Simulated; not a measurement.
**BaHg (CsCl type): how the settings move a relaxation**

How sensitive is a relaxation of BaHg (CsCl type) to its settings? A reference run comes first, then one run with altered input.

Method: reference: DFT, r2SCAN, all-electron LAPW, scalar-relativistic.

### 1 The starting structure

Symmetry: Pm-3m, No. 221, cubic system. Conventional cell: a = 4.160 Å, b = 4.160 Å, c = 4.160 Å, α = 90.00°, β = 90.00°, γ = 90.00°. Around Ba (site symmetry m-3m) lie 8 Hg at 3.60 Å. Around Hg (site symmetry m-3m) lie 8 Ba at 3.60 Å.

Structure file:

```
Ba Hg
1.0
     4.16016    0.00000    0.00000
     0.00000    4.16016    0.00000
     0.00000    0.00000    4.16016
Ba Hg
1 1
Cartesian
  0.0000 0.0000 0.0000
  2.0801 2.0801 2.0801
```

### 2 Reference

Input file input.yaml:

```yaml
crystal:
  lattice:
    - [4.1601614307, 0.0, 0.0]
    - [0.0, 4.1601614307, 0.0]
    - [0.0, 0.0, 4.1601614307]
  atoms:
    - { symbol: Ba, position: [0.0, 0.0, 0.0] }
    - { symbol: Hg, position: [0.5, 0.5, 0.5] }
kpoints:
  mp_grid: { grid: [9, 9, 9] }
scf:
  occupations: { method: fermi_dirac, width: 0.05 }
hamiltonian:
  xc: r2scan
  pseudopotentials: { kind: all_electron, lapw: { basis_error: 0.0005 } }
output:
  forces: true
  stress: true
  eigenvalues: true
relax:
  f_tol: 0.005
  max_steps: 12
  cell: {}
```

Launch:

```sh
> dft run input.yaml --threads 1 --pin off --max-ram 2048MiB --backend cpu --events-out ev --progress --plain --runs-dir out
```

### 3 Again, with dr2_threshold 1.0e-05, xc revpbe, dispersion d4

Changes to input.yaml since step 2:

```diff
@@ -12,5 +12,7 @@
   occupations: { method: fermi_dirac, width: 0.05 }
+  convergence: { dr2_threshold: 1.0e-05 }
 hamiltonian:
-  xc: r2scan
+  xc: revpbe
   pseudopotentials: { kind: all_electron, lapw: { basis_error: 0.0005 } }
+  dispersion: d4
 output:
```

**Question.** What will these runs give? Wanted: for each run, ending; energy change; pressure; gap; force.

As calculated:

| run | ending | energy change | pressure (GPa) | gap (eV) | force (eV/Å) | cycles | time |
| --- | --- | --- | --- | --- | --- | --- | --- |
| reference | converged | - | 0.0 | 0.00 | 0.00 | 11 | 29 s |
| 1: dr2_threshold 1.0e-05, xc revpbe, dispersion d4 | converged | not comparable | 0.0 | 0.00 | 0.00 | 11 | 29 s |

Total energies don't compare across a change of functional; the final volume goes from 72.00 to 72.13 Å³. The dispersion term changed too.

Two timed runs behind this (inputs of 2 atoms) took 29 s of wall time each, on one thread of Arm Neoverse V1. The hosts were shared, and the program was a development build.
